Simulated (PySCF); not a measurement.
# doublet CH3BCl2O+: levels of theory compared

Wanted: a comparison of 6 runs (U-r2SCAN/def2-SVP, U-revPBE/def2-SVP, UB3LYP/def2-SVP, UBHLYP/def2-SVP, UM06-L/def2-SVP, UPBE/def2-SVP) of doublet CH3BCl2O+. Input form: a Python script.

Program for the calculation: PySCF 2.14.0.

2 further runs of the same task are left out: 1 that didn't finish, 1 set aside as unsound or not needed.

## Step 1: The system as given

CH3BCl2O+ has 8 atoms, charge +1, and is taken as a doublet. SMILES of the parent species: `COB(Cl)Cl`. The coordinates come from a PBE0-D4/def2-TZVP relaxation. That shape belongs to the parent species and isn't relaxed for this state.

Bond lengths: C1–O2 1.417 Å, O2–B3 1.331 Å, B3–Cl4 1.752 Å, B3–Cl5 1.763 Å, C1–H6 1.090 Å, C1–H7 1.091 Å, C1–H8 1.091 Å. Angles: C1–O2–B3 126.0°, O2–B3–Cl4 118.1°, O2–B3–Cl5 123.2°, Cl4–B3–Cl5 118.7°, O2–C1–H6 107.8°, O2–C1–H7 111.7°, O2–C1–H8 108.7°, H6–C1–H7 109.9°, H6–C1–H8 109.2°, H7–C1–H8 109.6°.

## Step 2: The energy at U-r2SCAN/def2-SVP (run 1)

File calc.py:

```python
from pyscf import gto, dft

molecule = gto.Mole()
molecule.atom = '''
C       -0.173000      -0.644100       0.940400
O        0.000100      -0.547100      -0.462300
B        0.213000       0.573500      -1.147500
Cl       0.382900       0.455700      -2.887600
Cl       0.331800       2.160700      -0.389600
H        0.452100      -1.462400       1.297300
H        0.104200       0.282000       1.445200
H       -1.218800      -0.875400       1.148200
'''
molecule.basis = 'def2-svp'
molecule.spin = 1
molecule.verbose = 3
molecule.max_memory = 1860
molecule.charge = 1
molecule.build()

mf = dft.UKS(molecule)
mf.xc = 'r2scan'
mf.conv_tol = 1e-10
mf.grids.level = 5
mf.kernel()
if not mf.converged:
    mf = mf.newton().run(mf.mo_coeff, mf.mo_occ)

energy = mf.e_tot
print(f'total energy: {energy:.8f} hartree')
```

Started as:

```console
OMP_NUM_THREADS=1 python calc.py
```

The program printed:

```text
WARN: HOMO -0.342327756638155 >= LUMO -0.342327756638157

SCF not converged.
SCF energy = -1059.59006409971 after 50 cycles  <S^2> = 0.75427657  2S+1 = 2.004272
converged SCF energy = -1059.59006410572  <S^2> = 0.75427634  2S+1 = 2.0042718
total energy: -1059.59006411 hartree
```

It took 3.5 min on 1 thread of Arm Neoverse V1, shared host; peak memory 0.93 GiB.

## Step 3: A single-point energy at U-revPBE/def2-SVP (run 2)

File job.py:

```python
from pyscf import gto, dft

mol = gto.M(
    atom=[
    ('C', (-0.173000, -0.644100, 0.940400)),
    ('O', (0.000100, -0.547100, -0.462300)),
    ('B', (0.213000, 0.573500, -1.147500)),
    ('Cl', (0.382900, 0.455700, -2.887600)),
    ('Cl', (0.331800, 2.160700, -0.389600)),
    ('H', (0.452100, -1.462400, 1.297300)),
    ('H', (0.104200, 0.282000, 1.445200)),
    ('H', (-1.218800, -0.875400, 1.148200)),
],
    basis='def2-svp',
    max_memory=1860,
    spin=1,
    verbose=3,
    charge=1,
)

calc0 = dft.UKS(mol)
calc0.xc = 'revpbe'
calc0.conv_tol = 1e-10
calc0.grids.level = 5
calc0.kernel()
if not calc0.converged:
    calc0 = calc0.newton().run(calc0.mo_coeff, calc0.mo_occ)

e_final = calc0.e_tot
print(f'total energy: {e_final:.8f} hartree')
```

Started as:

```console
OMP_NUM_THREADS=1 python job.py
```

The program printed:

```text
WARN: HOMO -0.328543798723711 >= LUMO -0.328543798723712

converged SCF energy = -1059.52139136527  <S^2> = 0.75206697  2S+1 = 2.0020659
total energy: -1059.52139137 hartree
```

Run time: 94 s. Hardware: 1 thread of Arm Neoverse V1, shared host; peak memory 0.5 GiB.

Runs 3 to 5 aren't shown in full; the table further down has their settings and results.

## Step 4: The energy at UPBE/def2-SVP (run 6)

File run.py:

```python
from pyscf import gto, dft

system = gto.M(
    atom=[
    ('C', (-0.173000, -0.644100, 0.940400)),
    ('O', (0.000100, -0.547100, -0.462300)),
    ('B', (0.213000, 0.573500, -1.147500)),
    ('Cl', (0.382900, 0.455700, -2.887600)),
    ('Cl', (0.331800, 2.160700, -0.389600)),
    ('H', (0.452100, -1.462400, 1.297300)),
    ('H', (0.104200, 0.282000, 1.445200)),
    ('H', (-1.218800, -0.875400, 1.148200)),
],
    spin=1,
    basis='def2-svp',
    charge=1,
    max_memory=1860,
    verbose=3,
)

mf = dft.UKS(system, xc='pbe')
mf.conv_tol = 1e-10
mf.grids.level = 5
mf.kernel()
if not mf.converged:
    mf = mf.newton().run(mf.mo_coeff, mf.mo_occ)

e_tot = mf.e_tot
print('Final energy', e_tot)
```

Started as:

```console
OMP_NUM_THREADS=1 python run.py
```

The program printed:

```text
WARN: HOMO -0.329567040696217 >= LUMO -0.329567040696218

SCF not converged.
SCF energy = -1059.18498344746 after 50 cycles  <S^2> = 0.751941  2S+1 = 2.0019401
converged SCF energy = -1059.18498354092  <S^2> = 0.75194121  2S+1 = 2.0019403
Final energy -1059.184983540924
```

Run time: 1.9 min. Hardware: 1 thread of Arm Neoverse V1, shared host; peak memory 0.73 GiB.

## Step 5: All runs side by side

| run | level | energy (Eh) | HOMO energy (eV) | LUMO energy (eV) | ⟨S²⟩ | wall time |
| --- | --- | --- | --- | --- | --- | --- |
| 1 | U-r2SCAN/def2-SVP | -1059.590064 | -13.97 | -13.84 | 0.754 | 3.5 min |
| 2 | U-revPBE/def2-SVP | -1059.521391 | -13.61 | -13.56 | 0.752 | 94 s |
| 3 | UB3LYP/def2-SVP | -1059.751729 | -14.58 | -13.36 | 0.755 | 88 s |
| 4 | UBHLYP/def2-SVP | -1059.632823 | -15.98 | -12.74 | 0.759 | 1.9 min |
| 5 | UM06-L/def2-SVP | -1059.716208 | -13.98 | -13.93 | 0.754 | 4.6 min |
| 6 | UPBE/def2-SVP | -1059.184984 | -13.64 | -13.59 | 0.752 | 1.9 min |

## Step 6: What came out

| quantity | value |
| --- | --- |
| run 6: total energy | -1059.18498 Eh |
| run 6: HOMO energy (highest over α and β) | -13.64 eV |
| run 6: LUMO energy (lowest over α and β) | -13.59 eV |
| run 6: ⟨S²⟩ | 0.752 |

**Reading.** Totals of different functionals can't be ranked against each other. All runs together took 15 min, the longest 4.6 min.
